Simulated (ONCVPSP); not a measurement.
**An ONCV potential for Ga, from input to tests**

Aim: build the potential from the settings below, then test how well it stands in for the atom: other configurations, scattering, ghost states and the plane-wave cutoff that it needs.

The numbers are computed with ONCVPSP 4.0.1 (PBE, fully relativistic, spin-unpolarised reference atom).

4 further runs of the same task are left out: 4 set aside as unsound or not needed.

## 1. Settings

Typed settings, in words:

```json
{
 "element": "gallium (Ga, Z = 31)",
 "type": "optimised norm-conserving Vanderbilt (ONCV)",
 "frozen core": "[Ne]",
 "valence charge": "21",
 "reference configuration": "3s2 3p6 3d10 4s2 4p1",
 "partial waves": "3s+4s: rc 1.25 bohr, ncon 3, nbas 7, qcut 10.4 1/bohr, 2 projectors; 3p+4p: rc 1.15 bohr, ncon 4, nbas 7, qcut 12.2 1/bohr, 3 projectors, debl 3.6 Ha; 3d: rc 1.15 bohr, ncon 3, nbas 7, qcut 14.4 1/bohr, local",
 "local potential": "the d channel",
 "core correction": "Teter function, fcfact 2.6, rcfact 1.65"
}
```

The nodes and maxima of the atom's own shells, from an earlier all-electron run, set the scale for the radii.

All-electron outer shells of the reference configuration (PBE, scalar-relativistic, ld1.x):

```json
{"shell": "2s", "level (eV)": "-1262.33", "outermost node (bohr)": "0.07", "outermost maximum (bohr)": "0.18"}
{"shell": "2p", "level (eV)": "-1098.84", "outermost node (bohr)": "–", "outermost maximum (bohr)": "0.15"}
{"shell": "3s", "level (eV)": "-148.13", "outermost node (bohr)": "0.27", "outermost maximum (bohr)": "0.56"}
{"shell": "3p", "level (eV)": "-98.86", "outermost node (bohr)": "0.24", "outermost maximum (bohr)": "0.56"}
{"shell": "3d", "level (eV)": "-19.15", "outermost node (bohr)": "–", "outermost maximum (bohr)": "0.53"}
{"shell": "4s", "level (eV)": "-8.95", "outermost node (bohr)": "0.81", "outermost maximum (bohr)": "1.90"}
{"shell": "4p", "level (eV)": "-2.58", "outermost node (bohr)": "0.87", "outermost maximum (bohr)": "2.53"}
```

## 2. The generation run

File Ga.dat:

```
# ATOM AND REFERENCE CONFIGURATION
# atsym  z   nc   nv     iexc    psfile
  Ga 31.00    3    5        4      upf
#
#   n    l    f
    1    0    2.00
    2    0    2.00
    2    1    6.00
    3    0    2.00
    3    1    6.00
    3    2   10.00
    4    0    2.00
    4    1    1.00
#
# PSEUDOPOTENTIAL AND OPTIMIZATION
# lmax
    2
#
#   l,   rc,      ep,       ncon, nbas, qcut
    0    1.25    0.00    3    7   10.40
    1    1.15    0.00    4    7   12.20
    2    1.15    0.00    3    7   14.40
#
# LOCAL POTENTIAL
# lloc, lpopt,  rc(5),   dvloc0
    2    5    1.15    0.00
#
# VANDERBILT-KLEINMAN-BYLANDER PROJECTORs
# l, nproj, debl
    0    2    3.30
    1    3    3.60
    2    0    2.20
#
# MODEL CORE CHARGE
# icmod, fcfact, rcfact
    3    2.60    1.65
#
# LOG DERIVATIVE ANALYSIS
# epsh1, epsh2, depsh
   -7.00    5.00    0.04
#
# OUTPUT GRID
# rlmax, drl
    6.00    0.01
#
# TEST CONFIGURATIONS
# ncnf
    4
# nvcnf
#   n    l    f
    5
    3    0    2.00
    3    1    6.00
    3    2   10.00
    4    0    2.00
    4    1    0.00
#
    5
    3    0    2.00
    3    1    6.00
    3    2   10.00
    4    0    1.00
    4    1    0.00
#
    5
    3    0    2.00
    3    1    6.00
    3    2   10.00
    4    0    0.00
    4    1    0.00
#
    5
    3    0    2.00
    3    1    6.00
    3    2    9.00
    4    0    0.00
    4    1    0.00
#
```

Launch:

```console
$ oncvpspr.x < Ga.dat > Ga.out
```

Output in Ga.out (without the consistency checks and plot data):

```text
ONCVPSP  (Optimized Norm-Conservinng Vanderbilt PSeudopotential)
relativistic version 4.0.1

#   n    l    f        energy (Ha)
    1    0    2.00    -3.7583740D+02
    2    0    2.00    -4.6371650D+01
    2    1    6.00    -4.0032105D+01    -4.1048379D+01
    3    0    2.00    -5.4418276D+00
    3    1    6.00    -3.5884777D+00    -3.7217216D+00
    3    2   10.00    -6.9699814D-01    -7.1395769D-01
    4    0    2.00    -3.2880775D-01
    4    1    1.00    -9.3403228D-02    -9.7652274D-02

Reference configufation results
  iterations    32
  all-electron total energy (Ha)   -1.94401869D+03

Begin loop to  construct optimized pseudo wave functions
and semi-local pseudopoentials for all angular momenta

Calculating optimized projector #   1

 for l=   0

    Fraction of norm inside rc  0.978178
    Optimizing pswf for qcut=  10.39 a_B^-1,  ecut=  53.93 Ha
    Residual kinetic energy error=  3.21D-07 Ha

    Energy error per electron        Cutoff
         Ha          eV             Ha
         0.01000     0.27211       15.29
         0.00100     0.02721       19.99
         0.00010     0.00272       36.84
         0.00001     0.00027       44.26

Calculating optimized projector #   2

 for l=   0

    Fraction of norm inside rc  0.074705
    Optimizing pswf for qcut=  10.39 a_B^-1,  ecut=  53.93 Ha
    Residual kinetic energy error=  4.81D-07 Ha

    Energy error per electron        Cutoff
         Ha          eV             Ha
         0.01000     0.27211       11.65
         0.00100     0.02721       17.53
         0.00010     0.00272       37.40
         0.00001     0.00027       45.26

   Wellstate for l =  1  n =  6 kap= -2
     eigenvalue =   3.5066
     asymptotic potential =   4.0066
     half-point radius =  3.1421

Calculating optimized projector #   1

 for l=   1

    Fraction of norm inside rc  0.937833
    Optimizing pswf for qcut=  12.20 a_B^-1,  ecut=  74.46 Ha
    Residual kinetic energy error=  8.00D-07 Ha

    Energy error per electron        Cutoff
         Ha          eV             Ha
         0.01000     0.27211       41.83
         0.00100     0.02721       52.34
         0.00010     0.00272       60.93
         0.00001     0.00027       67.26

Calculating optimized projector #   2

 for l=   1

    Fraction of norm inside rc  0.018980
    Optimizing pswf for qcut=  12.20 a_B^-1,  ecut=  74.46 Ha
    Residual kinetic energy error=  5.94D-08 Ha

    Energy error per electron        Cutoff
         Ha          eV             Ha
         0.01000     0.27211       26.16
         0.00100     0.02721       39.08
         0.00010     0.00272       50.36
         0.00001     0.00027       59.59

Calculating optimized projector #   3

 for l=   1

    Fraction of norm inside rc  0.053007
    Optimizing pswf for qcut=  12.20 a_B^-1,  ecut=  74.46 Ha
    Residual kinetic energy error=  3.36D-07 Ha

    Energy error per electron        Cutoff
         Ha          eV             Ha
         0.01000     0.27211       33.73
         0.00100     0.02721       46.00
         0.00010     0.00272       56.42
         0.00001     0.00027       64.85

   Wellstate for l =  1  n =  6 kap=  1
     eigenvalue =   3.5023

Calculating optimized projector #   1

 for l=   1

    Fraction of norm inside rc  0.943041
    Optimizing pswf for qcut=  12.20 a_B^-1,  ecut=  74.46 Ha
    Residual kinetic energy error=  9.85D-07 Ha

    Energy error per electron        Cutoff
         Ha          eV             Ha
         0.01000     0.27211       42.65
         0.00100     0.02721       53.06
         0.00010     0.00272       61.49
         0.00001     0.00027       67.79

Calculating optimized projector #   2

 for l=   1

    Fraction of norm inside rc  0.020059
    Optimizing pswf for qcut=  12.20 a_B^-1,  ecut=  74.46 Ha
    Residual kinetic energy error=  8.96D-08 Ha

    Energy error per electron        Cutoff
         Ha          eV             Ha
         0.01000     0.27211       27.09
         0.00100     0.02721       40.17
         0.00010     0.00272       51.40
         0.00001     0.00027       60.77

Calculating optimized projector #   3

 for l=   1

    Fraction of norm inside rc  0.054627
    Optimizing pswf for qcut=  12.20 a_B^-1,  ecut=  74.46 Ha
    Residual kinetic energy error=  5.41D-07 Ha

    Energy error per electron        Cutoff
         Ha          eV             Ha
         0.01000     0.27211       34.60
         0.00100     0.02721       47.01
         0.00010     0.00272       57.51
         0.00001     0.00027       66.08

Calculating optimized projector #   1

 for l=   2

    Fraction of norm inside rc  0.819055
    Optimizing pswf for qcut=  14.41 a_B^-1,  ecut= 103.86 Ha
    Residual kinetic energy error=  9.54D-07 Ha

    Energy error per electron        Cutoff
         Ha          eV             Ha
         0.01000     0.27211       67.24
         0.00100     0.02721       79.28
         0.00010     0.00272       88.44
         0.00001     0.00027       95.79

Calculating optimized projector #   1

 for l=   2

    Fraction of norm inside rc  0.823108
    Optimizing pswf for qcut=  14.41 a_B^-1,  ecut= 103.86 Ha
    Residual kinetic energy error=  9.74D-07 Ha

    Energy error per electron        Cutoff
         Ha          eV             Ha
         0.01000     0.27211       67.38
         0.00100     0.02721       79.39
         0.00010     0.00272       88.54
         0.00001     0.00027       95.88

Construct Vanderbilt / Kleinmman-Bylander projectors

B matrix Hermiticity error, ll=  0  kap= -1
   1   2    7.5464D-04

  Orthonormal projector coefficients -2.0290E+01  1.5517E+01

B matrix Hermiticity error, ll=  1  kap= -2
   1   2    3.0694D-04
   1   3    8.7437D-04
   2   3   -9.5836D-05

  Orthonormal projector coefficients  1.6371E+01  6.9848E+00 -1.0204E+00

B matrix Hermiticity error, ll=  1  kap=  1
   1   2    3.2764D-04
   1   3    9.0195D-04
   2   3   -9.8853D-05

  Orthonormal projector coefficients  1.6050E+01  6.8302E+00 -1.0261E+00

 Orthonormal scalar projector coefficients, l =  1
  1.6262E+01  6.9341E+00 -1.0222E+00  7.8533E-04 -1.6551E-05  9.6660E-08

 Orthonormal spin-orbit projector coefficients, l =  1
  3.3882E-01 -1.2937E-01  1.0845E-01  7.5054E-03 -4.1226E-03 -7.8774E-06

 Orthonormal scalar projector coefficients, l =  2

 Orthonormal spin-orbit projector coefficients, l =  2

Model core correction analysis
  based on d2Exc/dn_idn_j

d2excae - all-electron derivatives

   -3.378584D-02   -3.148707D-02   -2.435463D-02   -1.747035D-03
   -6.800142D-04
   -3.148711D-02   -3.066221D-02   -2.408900D-02   -2.061378D-03
   -7.865602D-04
   -2.435473D-02   -2.408906D-02   -2.329386D-02   -4.778698D-03
   -1.929344D-03
   -1.746982D-03   -2.061281D-03   -4.778352D-03   -2.714149D-02
   -2.031908D-02
   -6.800096D-04   -7.865426D-04   -1.929146D-03   -2.031710D-02
   -2.366086D-02

d2excps - pseudofunction derivatives with no core correction

   -5.988408D-02   -4.355403D-02   -3.331326D-02   -3.611041D-03
   -1.066949D-03
   -4.355619D-02   -4.154974D-02   -3.487367D-02   -2.797552D-03
   -1.060783D-03
   -3.331379D-02   -3.487378D-02   -3.201011D-02   -5.820395D-03
   -2.377525D-03
   -3.611707D-03   -2.797305D-03   -5.819686D-03   -3.260559D-02
   -2.437930D-02
   -1.067022D-03   -1.060742D-03   -2.377061D-03   -2.437624D-02
   -2.831600D-02

rms 2nd derivative error    8.137789E-03

rmatch, rhocmatch    0.3254   96.8702

Teter function model core charge with specified parameters

d2excps - pseudofunction derivatives with core correction

   -4.156924D-02   -3.789579D-02   -3.116427D-02   -2.302426D-03
   -8.672498D-04
   -3.789576D-02   -3.804818D-02   -3.307446D-02   -2.419812D-03
   -9.405384D-04
   -3.116427D-02   -3.307451D-02   -3.094718D-02   -5.681998D-03
   -2.315315D-03
   -2.302265D-03   -2.419548D-03   -5.681286D-03   -3.251194D-02
   -2.436610D-02
   -8.672318D-04   -9.404915D-04   -2.314850D-03   -2.436304D-02
   -2.831196D-02

rms 2nd derivative error    4.883484E-03

Pseudoatom total energy -255.492645

Diagnostic tests using Vanderbilt-Kleinman-Bylander pseudopotentials
  relativistic with J = L +/- 1/2 projectors

   l  kap   rcore       rmatch      e in        delta e    norm test   slope test

   0  -1   1.2502821   1.2882434  -5.4418276   0.0000164   0.9999185   0.9998837
   0  -1   1.2502821   1.2882434  -0.3288078   0.0000091   1.0000568   1.0000319

   1  -2   1.1567361   1.1918571  -3.5884777   0.0000042   1.0002571   1.0002666
   1   1   1.1567361   1.1918571  -3.7217216   0.0000109   1.0002718   1.0002640
   1  -2   1.1567361   1.1918571  -0.0934032   0.0000047   1.0000739   1.0000523
   1   1   1.1567361   1.1918571  -0.0976523   0.0000137   1.0001346   1.0001117
   1  -2   1.1567361   1.1918571   3.5065968   0.0002009   1.0003962   1.0003962
   1   1   1.1567361   1.1918571   3.4973438   0.0002101   1.0003935   1.0003935

   2  -3   1.1567361   1.1918571  -0.6969981  -0.0067643   1.0023939   0.9975567
   2   2   1.1567361   1.1918571  -0.7139577   0.0101952   0.9963755   1.0036461

Diagnostic tests using Vanderbilt-Kleinman-Bylander pseudopotentials
  relativistic with scalar and spin-orbit non-local projectors

   l  kap   rcore       rmatch      e in        delta e    norm test   slope test

   0  -1   1.2502821   1.2882434  -5.4418276   0.0000164   0.9999185   0.9998837
   0  -1   1.2502821   1.2882434  -0.3288078   0.0000091   1.0000568   1.0000319

   1  -2   1.1567361   1.1918571  -3.5884777  -0.0001693   1.0002686   1.0002447
   1   1   1.1567361   1.1918571  -3.7217216  -0.0001607   1.0002819   1.0002426
   1  -2   1.1567361   1.1918571  -0.0934032   0.0000039   1.0000597   1.0000501
   1   1   1.1567361   1.1918571  -0.0976523   0.0000130   1.0001239   1.0001102
   1  -2   1.1567361   1.1918571   3.5065968   0.0001994   1.0003985   1.0003985
   1   1   1.1567361   1.1918571   3.4973438   0.0002065   1.0003965   1.0003965

   2  -3   1.1567361   1.1918571  -0.6969981  -0.0067643   1.0023939   0.9975567
   2   2   1.1567361   1.1918571  -0.7139577   0.0101952   0.9963755   1.0036461

Ghost test for J = L + 1/2

 Testing for bound ghosts
   n   l    E NL Schr. Eq   E Basis Diag.   E Cutoff

       0                      -14.495531    122.10  WARNING - GHOST(-)
   1   0       -5.441811       -5.441800    122.10
   2   0       -0.328799       -0.235803    122.10

   2   1       -3.588473       -3.588472    227.37
   3   1       -0.093399        0.204221    227.37

 Testing for highly-localized positive-energy ghosts
       l    <radius>/rc     E Basis Diag.   E Cutoff

Ghost test for J = L - 1/2

 Testing for bound ghosts
   n   l    E NL Schr. Eq   E Basis Diag.   E Cutoff

       0                      -14.495531    122.10  WARNING - GHOST(-)
   1   0       -5.441811       -5.441800    122.10
   2   0       -0.328799       -0.235803    122.10

   2   1       -3.721711       -3.721710    227.37
   3   1       -0.097639        0.189167    227.37

 Testing for highly-localized positive-energy ghosts
       l    <radius>/rc     E Basis Diag.   E Cutoff

Test configuration 0

   n   l kap    f        eae           eps        diff
   1   0  -1  2.0000 -375.83739616
   2   0  -1  2.0000  -46.37164961
   2   1  -2  4.0000  -40.03210538
   2   1   1  2.0000  -41.04837944
   3   0  -1  2.0000   -5.44182761   -5.44181119    1.64E-05
   3   1  -2  4.0000   -3.58847768   -3.58847344    4.24E-06
   3   1   1  2.0000   -3.72172165   -3.72171078    1.09E-05
   3   2  -3  6.0000   -0.69699814   -0.70376249   -6.76E-03
   3   2   2  4.0000   -0.71395769   -0.70376249    1.02E-02
   4   0  -1  2.0000   -0.32880775   -0.32879861    9.14E-06
   4   1  -2  0.6667   -0.09340323   -0.09339851    4.72E-06
   4   1   1  0.3333   -0.09765227   -0.09763856    1.37E-05

    Total energies and differences
      AE_ref= -1.94401869E+03  AE_tst= -1.94401869E+03  dif=  0.00E+00
      PS_ref= -2.55492645E+02  PS_tst= -2.55492645E+02  dif=  8.24E-13
      PSP excitation error= -8.24E-13

Test configuration 1

   n   l kap    f        eae           eps        diff
   1   0  -1  2.0000 -376.14403007
   2   0  -1  2.0000  -46.67553826
   2   1  -2  4.0000  -40.33632395
   2   1   1  2.0000  -41.35263856
   3   0  -1  2.0000   -5.74614309   -5.74600038    1.43E-04
   3   1  -2  4.0000   -3.89294633   -3.89288421    6.21E-05
   3   1   1  2.0000   -4.02615080   -4.02608370    6.71E-05
   3   2  -3  6.0000   -1.00082861   -1.00769811   -6.87E-03
   3   2   2  4.0000   -1.01781826   -1.00769811    1.01E-02
   4   0  -1  2.0000   -0.60013213   -0.60010443    2.77E-05
   4   1  -2  0.0000   -0.33119982   -0.33119982    0.00E+00
   4   1   1  0.0000   -0.33743305   -0.33743305    0.00E+00

    Total energies and differences
      AE_ref= -1.94401869E+03  AE_tst= -1.94380960E+03  dif=  2.09E-01
      PS_ref= -2.55492645E+02  PS_tst= -2.55283558E+02  dif=  2.09E-01
      PSP excitation error=  1.23E-05

Test configuration 2

   n   l kap    f        eae           eps        diff
   1   0  -1  2.0000 -376.59336934
   2   0  -1  2.0000  -47.11470328
   2   1  -2  4.0000  -40.77628681
   2   1   1  2.0000  -41.79272008
   3   0  -1  2.0000   -6.18902374   -6.19036084   -1.34E-03
   3   1  -2  4.0000   -4.33584746   -4.33645237   -6.05E-04
   3   1   1  2.0000   -4.46897792   -4.46966734   -6.89E-04
   3   2  -3  6.0000   -1.43936175   -1.44703756   -7.68E-03
   3   2   2  4.0000   -1.45648630   -1.44703756    9.45E-03
   4   0  -1  1.0000   -0.95794438   -0.95792961    1.48E-05
   4   1  -2  0.0000   -0.64898527   -0.64898527    0.00E+00
   4   1   1  0.0000   -0.65772283   -0.65772283    0.00E+00

    Total energies and differences
      AE_ref= -1.94401869E+03  AE_tst= -1.94303314E+03  dif=  9.86E-01
      PS_ref= -2.55492645E+02  PS_tst= -2.54507125E+02  dif=  9.86E-01
      PSP excitation error=  3.62E-05

Test configuration 3

psatom_r: WARNING lschvkbb convergence error n,l,kap,iter=   3   1  -2

ea(ii),et,emin,emax -1.016979E-01 -1.118676E-01 -1.118676E-01 -1.118676E-01
run_config_r: WARNING for fully non-local PS atom,
 WARNING no output for configuration 4

Test configuration 4

psatom_r: WARNING lschvkbb convergence error n,l,kap,iter=   3   1  -2

ea(ii),et,emin,emax -9.339851E-02 -1.027384E-01 -1.027384E-01 -1.027384E-01
run_config_r: WARNING for fully non-local PS atom,
 WARNING no output for configuration 5
```

Wall time 5 s (1 thread, shared host).

Densities times 4π (e/bohr³); a dash where the program caps the true core:

| r (bohr) | pseudo valence | true core | model core |
| --- | --- | --- | --- |
| 0.062 | 32.8 | – | 241.4 |
| 0.188 | 55.85 | – | 170.1 |
| 0.312 | 92.79 | 125 | 83.37 |
| 0.438 | 109.2 | 11.14 | 26.04 |
| 0.562 | 88.46 | 0.9608 | 4.678 |
| 0.688 | 53.69 | 0.07787 | 0.2962 |
| 0.812 | 28.25 | 0.006548 | 0.0001845 |
| 0.938 | 14.38 | 0.0005369 | 0.003954 |
| 1.062 | 7.79 | 4.687e-05 | 2.283e-05 |
| 1.188 | 4.445 | 3.999e-06 | 0.000234 |
| 1.312 | 2.719 | 3.973e-07 | 1.008e-05 |
| 1.438 | 1.763 | 0 | 2.438e-05 |
| 1.562 | 1.224 | 0 | 3.828e-06 |

## 3. The configuration tests of the same run

2 tests gave no usable energy difference (3s2 3p6 3d10 4s0 4p0; 3s2 3p6 3d9 4s0 4p0).

Excitation and ionisation energies from 3s2 3p6 3d10 4s2 4p1, with the error of the potential.

```csv
valence configuration,charge,ΔE all-electron (eV),error AE − PS (meV)
3s2 3p6 3d10 4s2 4p0,+1,5.690,+0.3
3s2 3p6 3d10 4s1 4p0,+2,26.818,+1.0
```

## 4. Logarithmic derivatives

Taken from the files of the generation run. The phase is arctan(r·R′/R) of the radial function R, unwrapped, with energies in Ha. A pole is an energy at which the radial function vanishes at the test radius. The pseudo phase is shifted by a multiple of π to meet the all-electron one at the reference energy. Levels narrower than the energy grid can be missing from the poles. The last column is the largest difference on the grid between −0.5 and +0.5 Ha.

| channel | radius (bohr) | reference (Ha) | poles AE | poles PS | window around the reference with phases within 0.05 rad (Ha) | largest difference near zero (rad) |
| --- | --- | --- | --- | --- | --- | --- |
| s | 1.27 | -0.33 | -5.09 | -5.09 | the whole range | 0.003 |
| p3/2 | 1.17 | -0.09 | -2.84 | -2.84 | the whole range | 0.000 |
| p1/2 | 1.17 | -0.10 | -3.01 | -3.01 | the whole range | 0.000 |
| d5/2 | 1.17 | -0.70 | 0.26 | 0.34 | -1.5 to 1.1 | 0.022 |
| d3/2 | 1.17 | -0.71 | 0.23 | 0.34 | -1.3 to 1.0 | 0.029 |

Phases (rad) along the scan:

| E (Ha) | d3/2 AE | d3/2 PS | s AE | s PS |
| --- | --- | --- | --- | --- |
| -6.96 | 1.268 | 1.279 | 1.096 | 1.108 |
| -6.32 | 1.246 | 1.259 | 0.793 | 0.811 |
| -5.68 | 1.220 | 1.235 | -0.976 | -0.973 |
| -5.04 | 1.185 | 1.204 | -1.591 | -1.590 |
| -4.40 | 1.139 | 1.162 | -1.736 | -1.734 |
| -3.76 | 1.072 | 1.101 | -1.818 | -1.815 |
| -3.12 | 0.965 | 1.004 | -1.886 | -1.883 |
| -2.48 | 0.762 | 0.819 | -1.958 | -1.956 |
| -1.84 | 0.280 | 0.363 | -2.048 | -2.046 |
| -1.20 | -0.665 | -0.629 | -2.172 | -2.171 |
| -0.56 | -1.269 | -1.261 | -2.363 | -2.363 |
| 0.08 | -1.529 | -1.509 | -2.675 | -2.674 |
| 0.72 | -1.680 | -1.640 | -3.148 | -3.141 |
| 1.36 | -1.800 | -1.732 | -3.652 | -3.636 |
| 2.00 | -1.923 | -1.811 | -4.006 | -3.986 |
| 2.64 | -2.079 | -1.891 | -4.221 | -4.199 |
| 3.28 | -2.315 | -1.983 | -4.354 | -4.333 |
| 3.92 | -2.713 | -2.102 | -4.444 | -4.422 |
| 4.56 | -3.289 | -2.270 | -4.508 | -4.486 |

## 5. Plane-wave cutoff and ghosts

Read off the output, the cutoffs (Ha) at which the residual kinetic energy of the hardest occupied pseudo-wave falls to 1 and 0.1 mHa per electron: 79 Ha and 89 Ha.

The program's own ghost test: GHOST(-) flagged for s at -394.4 eV; no localised positive-energy state flagged.

Cutoff (Ha) at which the first wave of each channel reaches a given error (Ha per electron):

```csv
error,s,p,d
1.0e-02,15.3,41.8,67.2
3.2e-03,17.4,47.4,73.7
1.0e-03,20.0,52.3,79.3
3.2e-04,31.1,56.8,84.2
1.0e-04,36.8,60.9,88.4
3.2e-05,41.0,64.3,92.4
1.0e-05,44.3,67.3,95.8
```

## 6. Summary of results

| quantity | value |
| --- | --- |
| cutoffs for 1 and 0.1 mHa per electron, occupied waves | 79 Ha and 89 Ha |
| bound ghosts | s at -394.44 eV |
| GHOST(+) flags | none at low energy |
| largest miss of a reference level | 278 meV (3d) |
| largest test error (AE − PS) | +1.0 meV, for 3s2 3p6 3d10 4s1 4p0 (2 tests unsolved) |
| largest phase difference near zero energy, channels read | 0.029 rad |
| rms error of d²Exc/dn², without and with the model core | 8.14 and 4.88 mHa |

A bound ghost (s) makes it unfit for use: electrons can fall into a state that the atom doesn't have. Already in the reference configuration the 3d level is off by 278 meV: its channel is the local one, which carries no spin-orbit splitting. By total energies transferability is very good where solved: the largest error is 1.0 meV on 26.8 eV, for 3s2 3p6 3d10 4s1 4p0. Atomic tests can pass in spite of a ghost, since they solve only for the levels asked. Of the tests 2 gave no usable energy difference, which is a warning in itself. By its cutoff, 79 Ha for the looser tolerance, it is very hard. At the looser tolerance the 3d wave is the slowest; 3p needs 53 Ha. Near zero energy the phases of the channels with partial waves agree within 0.029 rad.
